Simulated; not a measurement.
# Be2B: the cost of one run

Method: DFT PBE, scalar-relativistic, plane waves, PAW.

3 further runs of the same task are left out: 2 that didn't finish, 1 set aside as unsound or not needed.

**1. The structure to begin with**

Symmetry: Fm-3m, No. 225, cubic system. The conventional cell has a = 4.670 Å, b = 4.670 Å, c = 4.670 Å, α = 90.00°, β = 90.00°, γ = 90.00°. Around Be (site symmetry -43m) lie 4 B at 2.02 Å. Around B (site symmetry m-3m) lie 8 Be at 2.02 Å.

As a file:

```cif
data_structure
_symmetry_space_group_name_H-M 'Fm-3m'
_symmetry_Int_Tables_number 225
_cell_length_a 4.6700
_cell_length_b 4.6700
_cell_length_c 4.6700
_cell_angle_alpha 90.000
_cell_angle_beta 90.000
_cell_angle_gamma 90.000
_cell_volume 101.85
loop_
_atom_site_label
_atom_site_type_symbol
_atom_site_symmetry_multiplicity
_atom_site_Wyckoff_symbol
_atom_site_fract_x
_atom_site_fract_y
_atom_site_fract_z
_atom_site_occupancy
Be1 Be 8 c 0.25000 0.75000 0.75000 1
B1 B 4 a 0.00000 0.00000 0.00000 1
```

The structure comes from the Crystallography Open Database.

**2. A distortion of lower symmetry**

The change: strain xx, yy, zz, yz, xz, xy = +1.9, -1.1, +1.9, +0.0, +0.0, +0.0 %.

Contents of input.yaml:

```yaml
crystal:
  lattice:
    - [0.0, 2.3092683, 2.3793183]
    - [2.3793183, 0.0, 2.3793183]
    - [2.3793183, 2.3092683, 0.0]
  atoms:
    - { symbol: Be, position: [0.25, 0.25, 0.25] }
    - { symbol: Be, position: [0.75, 0.75, 0.75] }
    - { symbol: B, position: [0.0, 0.0, 0.0] }
basis:
  ecutwfc: 420
kpoints:
  mp_grid: { grid: [14, 14, 14] }
hamiltonian:
  xc: pbe
scf:
  occupations: { method: gaussian, width: 0.1 }
output:
  forces: true
  stress: true
  eigenvalues: true
```

Launch:

```sh
$ dft run input.yaml --threads 1 --pin off --max-ram 1331MiB --backend cpu --events-out ev --progress --plain --runs-dir out
```

**Question.** How long does this run take on 1 thread of an x86-64 CPU, shared host, and how much memory does it need?

About 7.3 s, with a peak of 0.35 GiB.
